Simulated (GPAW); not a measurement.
# Fe3Si (P4/mmm) in GPAW: further runs

The runs below take Fe3Si through band structure, with PBEsol+U.

All numbers are computed with GPAW 26.7.0; they aren't measurements. Logs are shortened: lines on timing, memory, paths and dates and some standing lists are left out, and cuts for length are marked. The log counts tension as positive stress, the text compression.

**1. Starting point**

It takes space group P4/mmm (No. 123, tetragonal). The conventional cell has a = 2.836 Å, b = 2.836 Å, c = 5.507 Å, α = 90.00°, β = 90.00°, γ = 90.00°. Around Fe (site symmetry 4mm) lie 4 Si at 2.41 Å and 5 Fe at 2.46 to 2.67 Å. Fe (site symmetry 4/mmm) is surrounded by 8 Fe at 2.46 Å and 2 Si at 2.75 Å. Si (site symmetry 4/mmm) is surrounded by 10 Fe at 2.41 to 2.75 Å.

Measurements of this composition are mostly on another form, of space group No. 225.

**2. Band structure, PBEsol+U, collinear spin, ferromagnetic start**

Contents of run.py:

```python
from ase import Atoms
from ase.dft.bandgap import bandgap
from ase.io import write
from ase.units import GPa
from gpaw import GPAW, PW, setup_paths

setup_paths.insert(0, '.')

atoms = Atoms(['Fe', 'Fe', 'Fe', 'Si'],
              cell=[[2.835638, 0.0, 0.0],
                    [0.0, 2.835638, 0.0],
                    [0.0, 0.0, 5.507041]],
              scaled_positions=[[0.5, 0.5, 0.242235],
                                [0.0, 0.0, 0.5],
                                [0.5, 0.5, 0.757765],
                                [0.0, 0.0, 0.0]],
              pbc=True)
atoms.set_initial_magnetic_moments([3.0, 3.0, 3.0, 0.0])

calc = GPAW(mode=PW(600),
            xc='PBEsol',
            kpts={'size': (7, 7, 4), 'gamma': True},
            occupations={'name': 'fermi-dirac', 'width': 0.05},
            setups={'Fe': ':d,3.0'},
            nbands=30,
            convergence={'density': 1e-05, 'energy': 1e-05},
            maxiter=150,
            txt='gpaw.txt')
atoms.calc = calc
energy = atoms.get_potential_energy()
forces = atoms.get_forces()
stress = atoms.get_stress()
calc.write('gs.gpw')
write('result.traj', atoms)
print(f'Energy: {energy:.6f} eV')
print('Forces (eV/A):')
print(forces.round(4))
print('Stress (GPa):', (stress / GPa).round(3))
print('Moments:', calc.get_magnetic_moments().round(3))
print('Fermi level:', round(calc.get_fermi_level(), 4), 'eV')
print(f'Gap: {bandgap(calc)[0]:.4f} eV, direct: {bandgap(calc, direct=True)[0]:.4f} eV')

path = atoms.cell.bandpath('GXMGZRAZ,XR,MA', npoints=80, eps=1e-4)
bs_calc = calc.fixed_density(kpts=path, symmetry='off', nbands=44,
                             convergence={'bands': 'CBM+6.0', 'eigenstates': 1e-6}, txt='bands.txt')
bs = bs_calc.band_structure()
bs.write('bs.json')
print(f'Gap on the path: {bandgap(bs_calc)[0]:.4f} eV')
```

Potentials or basis: PAW data sets generated in the run's folder for this functional, pw.

The run is started by

```
$ gpaw-setup -f PBEsol Fe Si
$ OMP_NUM_THREADS=1 python run.py
```

gpaw.txt:

```text
__  _  _
 | _ |_)|_||  |
 |__||  | ||/\| - 26.7.0

Input parameters:
  mode=PW(ecut=600.0),
  convergence={'density': 1e-05, 'energy': 1e-05},
  kpts=MonkhorstPack(size=(7, 7, 4), gamma=True),
  maxiter=150,
  nbands=30,
  occupations=Occupations(name='fermi-dirac', width=0.05),
  setups={'Fe': ':d,3.0'},
  xc=XC(name='PBEsol')

Diagonalizing LCAO Hamiltonian
Converting LCAO to pw mode
   .------.
  /|      |
 * |      |
 | | Fe   |
 | |      |
 | |      |
 Fe| Fe   |
 | .------.
 |/      /
 Si-----*

Atoms  # Å, Bohr magnetons
|   | symbol |        x |        y |        z |    initial magnetic moments |
|---|--------|----------|----------|----------|-----------------------------|
| 0 |     Fe | 1.417819 | 1.417819 | 1.333998 | ( 0.0000,  0.0000,  3.0000) |
| 1 |     Fe | 0.000000 | 0.000000 | 2.753521 | ( 0.0000,  0.0000,  3.0000) |
| 2 |     Fe | 1.417819 | 1.417819 | 4.173043 | ( 0.0000,  0.0000,  3.0000) |
| 3 |     Si | 0.000000 | 0.000000 | 0.000000 | ( 0.0000,  0.0000,  0.0000) |

Unit cell  # Å
| periodic |        x |        y |        z |  lengths |    angles |
|----------|----------|----------|----------|----------|-----------|
|      yes | 2.835638 | 0.000000 | 0.000000 | 2.835638 | 90.000000 |
|      yes | 0.000000 | 2.835638 | 0.000000 | 2.835638 | 90.000000 |
|      yes | 0.000000 | 0.000000 | 5.507041 | 5.507041 | 90.000000 |

Number of symmetries: 16
Symmetry operations  # r_c * U_cc + t_c -> r_c
|    | kind |            matrix            |
|----|------|------------------------------|
|  0 |  E   |  1, 0, 0,  0, 1, 0,  0, 0, 1 |
|  1 |  σ   |  1, 0, 0,  0, 1, 0,  0, 0,-1 |
|  2 |  σ   |  1, 0, 0,  0,-1, 0,  0, 0, 1 |
|  3 |  C2  |  1, 0, 0,  0,-1, 0,  0, 0,-1 |
|  4 |  σ   |  0, 1, 0,  1, 0, 0,  0, 0, 1 |
|  5 |  C2  |  0, 1, 0,  1, 0, 0,  0, 0,-1 |
|  6 |  C4  |  0, 1, 0, -1, 0, 0,  0, 0, 1 |
|  7 |  S4  |  0, 1, 0, -1, 0, 0,  0, 0,-1 |
|  8 |  C4  |  0,-1, 0,  1, 0, 0,  0, 0, 1 |
|  9 |  S4  |  0,-1, 0,  1, 0, 0,  0, 0,-1 |
| 10 |  σ   |  0,-1, 0, -1, 0, 0,  0, 0, 1 |
| 11 |  C2  |  0,-1, 0, -1, 0, 0,  0, 0,-1 |
| 12 |  σ   | -1, 0, 0,  0, 1, 0,  0, 0, 1 |
| 13 |  C2  | -1, 0, 0,  0, 1, 0,  0, 0,-1 |
| 14 |  C2  | -1, 0, 0,  0,-1, 0,  0, 0, 1 |
| 15 |  i   | -1, 0, 0,  0,-1, 0,  0, 0,-1 |

BZ-sampling:
  Number of BZ points: 196
  Number of IBZ points: 30

  Monkhorst-Pack size: [7, 7, 4]
  Monkhorst-Pack shift: [0.0, 0.0, 0.125]

K-points  # in reciprocal-cell coordinates
|     |                                coordinates |     weight |
|-----|--------------------------------------------|------------|
|   0 | (  0.00000000,   0.00000000,   0.00000000) | 0.00510204 |
|   1 | (  0.00000000,   0.00000000,   0.25000000) | 0.01020408 |
|   2 | (  0.00000000,   0.00000000,   0.50000000) | 0.00510204 |
|   3 | (  0.14285714,   0.00000000,   0.00000000) | 0.02040816 |
|   4 | (  0.14285714,   0.00000000,   0.25000000) | 0.04081633 |
|   5 | (  0.14285714,   0.00000000,   0.50000000) | 0.02040816 |
|   6 | (  0.14285714,   0.14285714,   0.00000000) | 0.02040816 |
|   7 | (  0.14285714,   0.14285714,   0.25000000) | 0.04081633 |
|   8 | (  0.14285714,   0.14285714,   0.50000000) | 0.02040816 |
|   9 | (  0.28571429,   0.00000000,   0.00000000) | 0.02040816 |
| ... |                                            |            |
|  29 | (  0.42857143,   0.42857143,   0.50000000) | 0.02040816 |

Plane wave coefficients: 1489
Cutoff: 600.0 eV

Spin-components: 2 (collinear spins)
Bands:           30
Projectors:      23
Spin-degeneracy: 1
Datatype:        complex128

Parallelization:
  kpt:    1
  domain: 1
  band:   1

Density:
  Valence electrons: 28.0
  Components: 2
  Grid points: [18 18 32]
  Charge: 0.0  # |e|

Potential:
  Grid points: [18 18 32]

species:
  Fe:
    name:    Iron
    Z:       26.0
    valence: 8
    core:    18
    charge:  0.0  # [|e|]
    Hubbard: {U: 3.0,  # eV
              l: 2,
              scale: True}
    compensation charges:
      type: gauss
      rc: 0.33  # [Å]
      lmax: 2
    cutoffs:
      filter: 2.06  # [Å]
      core: 2.67  # [Å]
    projectors
    | kind |    occ | energy [eV] | rcut [Å] |
    |------|--------|-------------|----------|
    |   4s |  2.000 |      -5.310 |    1.164 |
    |   4p |  0.000 |      -1.300 |    1.058 |
    |   3d |  6.000 |      -7.529 |    1.058 |
    |    s |        |      21.902 |    1.164 |
    |    p |        |      25.911 |    1.058 |
    |    d |        |      19.682 |    1.058 |

    Using partial waves for Fe as LCAO basis

  Si:
    name:    Silicon
    Z:       14.0
    valence: 4
    core:    10
    charge:  0.0  # [|e|]
    compensation charges:
      type: gauss
      rc: 0.33  # [Å]
      lmax: 2
    cutoffs:
      filter: 1.86  # [Å]
      core: 2.06  # [Å]
    projectors
    | kind |    occ | energy [eV] | rcut [Å] |
    |------|--------|-------------|----------|
    |   3s |  2.000 |     -10.768 |    1.058 |
    |   3p |  2.000 |      -4.057 |    1.058 |
    |    s |        |      16.444 |    1.058 |
    |    p |        |      23.155 |    1.058 |
    |    d |        |       0.000 |    1.058 |

    Using partial waves for Si as LCAO basis

Reference energy: -111633.145511  # eV

eigensolver:
  PPCG
  Converge bands: occupied
  niter=2

density mixing:
  MSR1-Mixer
  Pratt-step length: 0.05
  Maximum mixing coefficient: 0.75
  Old densities: 10
  SVD Regularization: 0.005
  Good broyden scale: 1.0
  Trust region scale: 1.0
  Backstep threshold: 4.0
  History deletion threshold: 6.0
  Fourier metric: weight=20.0, sigma=0.015

occupation numbers:
  Fermi-Dirac:
    width: 0.0500  # eV

poisson solver:
  ecut: 4800.0  # eV

xc functional:
  name: PBEsol with 2 nearest neighbor stencil

convergence criteria:
- Maximum integral of absolute [dens]ity change: 1e-05 electrons / valence electron
- Maximum [total energy] change in last 3 cyles: 1e-05 eV / valence electron
- Maximum integral of absolute [eigenst]ate change: 4e-08 eV^2 / valence electron
maximum number of iterations: 150

SCF iterations
|iter     | |      energy | eigst |  dens |  magmom |
|---------|-|-------------|-------|-------|---------|
|iter:   1| |  -28.015449 | +0.51 |       |  +9.0166|
|iter:   2| |  -28.084977 | -1.21 | -1.03 |  +8.9702|
|iter:   3| |  -29.878748 | -1.25 | -1.05 |  +8.3049|
|iter:   4| |  -30.416918 | -1.02 | -0.83 |  +8.5252|
|iter:   5| |  -28.552389 | -1.40 | -0.73 |  +8.3180|
|iter:   6| |  -28.674424 | -2.29 | -1.42 |  +8.0487|
|iter:   7| |  -28.719317 | -2.92 | -1.71 |  +7.8005|
|iter:   8| |  -28.722375 | -3.47 | -2.10 |  +7.8477|
|iter:   9| |  -28.735834 | -3.55 | -2.13 |  +7.7216|
|iter:  10| |  -28.743676 | -3.58 | -2.36 |  +7.6984|
|iter:  11| |  -28.744382 | -4.73 | -2.57 |  +7.7052|
|iter:  12| |  -28.744359 | -4.55 | -2.80 |  +7.6884|
|iter:  13| |  -28.744585c| -4.86 | -2.99 |  +7.7005|
|iter:  14| |  -28.744619c| -6.05 | -3.34 |  +7.6956|
|iter:  15| |  -28.744625c| -6.71 | -3.53 |  +7.6923|
|iter:  16| |  -28.744623c| -6.85 | -3.92 |  +7.6905|
|iter:  17| |  -28.744623c| -7.92c| -4.18 |  +7.6902|
|iter:  18| |  -28.744622c| -7.86c| -4.80 |  +7.6901|
|iter:  19| |  -28.744622c| -8.00c| -5.06c|  +7.6902|

Converged in 19 steps
Energy contributions relative to reference atoms: (reference = -111633.145511)

Energy contributions:
  Kinetic:          69.056416
  Coulomb:         -54.969771
  Zero:              0.064709
  External:          0.000000
  Xc:              -42.884927
  Entropy:          -0.022099
  Spinorbit:         0.000000
  ----------------------------
  Free energy:     -28.755672
  Extrapolated:    -28.744622

dipole moment: (-13.065223, -13.065223, -11.930417)  # |e|*Ang

Total magnetic moment: (0.000000, 0.000000, 7.690172)

Local magnetic moments
|        x |        y |         z |
|----------|----------|-----------|
| 0.000000 | 0.000000 |  2.552908 |  # Fe   0
| 0.000000 | 0.000000 |  2.993907 |  # Fe   1
| 0.000000 | 0.000000 |  2.552908 |  # Fe   2
| 0.000000 | 0.000000 | -0.126931 |  # Si   3

Fermi level: 11.424
Eigenvalues  # (at kpt = [0.000, 0.000, 0.000])
| band index |      eig [eV] | occ [0-1] |      eig [eV] | occ [0-1] |
|------------|---------------|-----------|---------------|-----------|
|          0 |        -1.247 |     1.000 |        -1.301 |     1.000 |
|        ... |               |           |               |           |
|          6 |         7.282 |     1.000 |        10.926 |     1.000 |
|          7 |         7.282 |     1.000 |        10.941 |     1.000 |
|          8 |         7.327 |     1.000 |        11.220 |     0.983 |
|          9 |         7.327 |     1.000 |        11.608 |     0.025 |
|         10 |         7.647 |     1.000 |        11.608 |     0.025 |
|         11 |         7.685 |     1.000 |        11.974 |     0.000 |
|         12 |         8.537 |     1.000 |        12.603 |     0.000 |
|         13 |         8.769 |     1.000 |        13.454 |     0.000 |
|         14 |         8.941 |     1.000 |        13.516 |     0.000 |
|         15 |         8.941 |     1.000 |        13.516 |     0.000 |
|         16 |         9.385 |     1.000 |        14.050 |     0.000 |
|         17 |         9.910 |     1.000 |        14.128 |     0.000 |
|         18 |        15.884 |     0.000 |        16.294 |     0.000 |
|         19 |        15.884 |     0.000 |        16.294 |     0.000 |
|         20 |        18.481 |     0.000 |        18.620 |     0.000 |
|        ... |               |           |               |           |
|         29 |        27.581 |     0.000 |        29.030 |     0.000 |

No gap
No difference between direct/indirect transitions

Forces  # eV/Ang
|        x |       y |        z |
|----------|---------|----------|
|  0.00000 | 0.00000 | -0.19497 |  # Fe   0
| -0.00000 | 0.00000 |  0.00000 |  # Fe   1
|  0.00000 | 0.00000 |  0.19497 |  # Fe   2
| -0.00000 | 0.00000 |  0.00000 |  # Si   3

Stress tensor  # eV/Ang^3
|         x |         y |         z |
|-----------|-----------|-----------|
| -0.129539 |  0.000000 |  0.000000 |
|  0.000000 | -0.129539 |  0.000000 |
|  0.000000 |  0.000000 | -0.023071 |

# Writing to gs.gpw (mode='')
```

It took 4.2 min on 1 thread of Arm Neoverse V1, shared host; peak memory 0.43 GiB.

Results:

```
Free energy             : -28.7557 eV
Pressure                : 15.1 GPa
Largest force           : 0.195 eV/Å
Band gap along the path : none (metal or under the smearing width)
Net moment              : 7.69 μB per cell
Site moments            : Fe +2.55, +2.99; Si -0.13 μB
```

Forces in eV/Å, atoms in the order of the input:
```
Fe   0.000  0.000 -0.195
Fe   0.000  0.000  0.000
Fe   0.000  0.000  0.195
Si   0.000  0.000  0.000
```

Levels at the corners of the path, in eV from the Fermi level:
Spin up:
```
point  band 15  band 16  band 17  band 18  band 19  band 20
    Γ    -2.48    -2.48    -2.04    -1.51     4.46     4.46
    X    -2.62    -2.55    -2.45    -2.00    -0.83     3.47
    M    -2.54    -2.54    -2.47     0.21     1.40     4.09
    Γ    -2.48    -2.48    -2.04    -1.51     4.46     4.46
    Z    -2.78    -2.76    -1.97     1.67     1.98     5.19
    R    -2.23    -2.15    -2.04    -2.00    -1.14     5.79
    A    -2.61     0.25     0.36     0.36     0.71     0.71
    Z    -2.78    -2.76    -1.97     1.67     1.98     5.19
    X    -2.62    -2.55    -2.45    -2.00    -0.83     3.47
    R    -2.23    -2.15    -2.04    -2.00    -1.14     5.79
    M    -2.54    -2.54    -2.47     0.21     1.40     4.09
    A    -2.61     0.25     0.36     0.36     0.71     0.71
```
Spin down:
```tsv
point	band 7	band 8	band 9	band 10	band 11	band 12	band 13	band 14
Γ	-0.50	-0.48	-0.20	0.18	0.18	0.55	1.18	2.03
X	-1.41	-1.10	-1.01	-0.94	0.41	0.99	1.52	1.57
M	-1.61	-1.09	-1.09	-0.48	0.74	0.74	1.83	2.29
Γ	-0.50	-0.48	-0.20	0.18	0.18	0.55	1.18	2.03
Z	-0.43	-0.43	-0.10	0.39	0.76	0.76	0.90	0.90
R	-1.76	-0.73	-0.60	-0.53	-0.27	0.53	1.07	1.82
A	-1.61	-1.52	-1.20	-1.20	1.41	1.41	2.04	2.22
Z	-0.43	-0.43	-0.10	0.39	0.76	0.76	0.90	0.90
X	-1.41	-1.10	-1.01	-0.94	0.41	0.99	1.52	1.57
R	-1.76	-0.73	-0.60	-0.53	-0.27	0.53	1.07	1.82
M	-1.61	-1.09	-1.09	-0.48	0.74	0.74	1.83	2.29
A	-1.61	-1.52	-1.20	-1.20	1.41	1.41	2.04	2.22
```

Caveat: the U is typed as a test and isn't derived for this compound. The state reached can hang on the start; a lower one may exist.

**3. Band structure, PBEsol+U, collinear spin, ferromagnetic start**

run.py, as its differences from that of step 2:

```diff
@@ -23,3 +23,3 @@
             occupations={'name': 'fermi-dirac', 'width': 0.05},
-            setups={'Fe': ':d,3.0'},
+            setups={'Fe': ':d,4.0'},
             nbands=30,
```

Potentials or basis: PAW data sets generated in the run's folder for this functional, pw.

The run is started by

```
$ gpaw-setup -f PBEsol Fe Si
$ OMP_NUM_THREADS=1 python run.py
```

Wall time 4.7 min (1 thread of Arm Neoverse V1, shared host); peak memory 0.43 GiB.

Results (log left out):

| Quantity | Value |
| --- | --- |
| Free energy | -26.8948 eV |
| Pressure | 22.0 GPa |
| Largest force | 0.031 eV/Å |
| Band gap along the path | none (metal or under the smearing width) |
| Net moment | 8.21 μB per cell |
| Site moments | Fe +2.78, +3.10; Si -0.12 μB |

Forces on the atoms (eV/Å):
```
Fe   0.000  0.000  0.031
Fe   0.000  0.000  0.000
Fe   0.000  0.000 -0.031
Si   0.000  0.000  0.000
```

Stress tensor (GPa, compression positive):
```
29.22  0.00  0.00
 0.00 29.22  0.00
 0.00  0.00  7.69
```

Levels at the corners of the path, in eV from the Fermi level:
Spin up:
```tsv
point	band 15	band 16	band 17	band 18	band 19	band 20	band 21	band 22
Γ	-3.26	-3.26	-2.64	-2.21	4.29	4.29	6.84	6.93
X	-3.23	-3.14	-2.95	-2.63	-1.11	3.07	3.15	7.64
M	-3.32	-2.83	-2.83	-0.15	1.08	3.79	4.18	4.18
Γ	-3.26	-3.26	-2.64	-2.21	4.29	4.29	6.84	6.93
Z	-3.52	-3.36	-2.58	1.39	1.72	4.96	4.96	6.85
R	-2.93	-2.79	-2.77	-2.44	-1.59	5.54	5.92	6.63
A	-3.40	-0.20	-0.20	-0.13	0.56	0.56	1.07	3.98
Z	-3.52	-3.36	-2.58	1.39	1.72	4.96	4.96	6.85
X	-3.23	-3.14	-2.95	-2.63	-1.11	3.07	3.15	7.64
R	-2.93	-2.79	-2.77	-2.44	-1.59	5.54	5.92	6.63
M	-3.32	-2.83	-2.83	-0.15	1.08	3.79	4.18	4.18
A	-3.40	-0.20	-0.20	-0.13	0.56	0.56	1.07	3.98
```
Spin down:
```tsv
point	band 7	band 8	band 9	band 10	band 11	band 12	band 13	band 14
Γ	-0.23	-0.23	-0.20	0.35	0.46	0.46	1.47	2.05
X	-1.50	-1.30	-0.83	-0.80	0.77	1.31	1.75	2.03
M	-1.45	-1.01	-1.01	-0.53	1.00	1.00	1.72	2.46
Γ	-0.23	-0.23	-0.20	0.35	0.46	0.46	1.47	2.05
Z	-0.23	-0.14	-0.14	0.19	0.91	0.91	1.31	1.31
R	-1.73	-0.80	-0.55	-0.44	-0.06	0.91	1.26	2.23
A	-1.43	-1.43	-1.04	-1.04	1.43	1.43	2.06	2.19
Z	-0.23	-0.14	-0.14	0.19	0.91	0.91	1.31	1.31
X	-1.50	-1.30	-0.83	-0.80	0.77	1.31	1.75	2.03
R	-1.73	-0.80	-0.55	-0.44	-0.06	0.91	1.26	2.23
M	-1.45	-1.01	-1.01	-0.53	1.00	1.00	1.72	2.46
A	-1.43	-1.43	-1.04	-1.04	1.43	1.43	2.06	2.19
```

Caveat: the U is typed as a test and isn't derived for this compound.
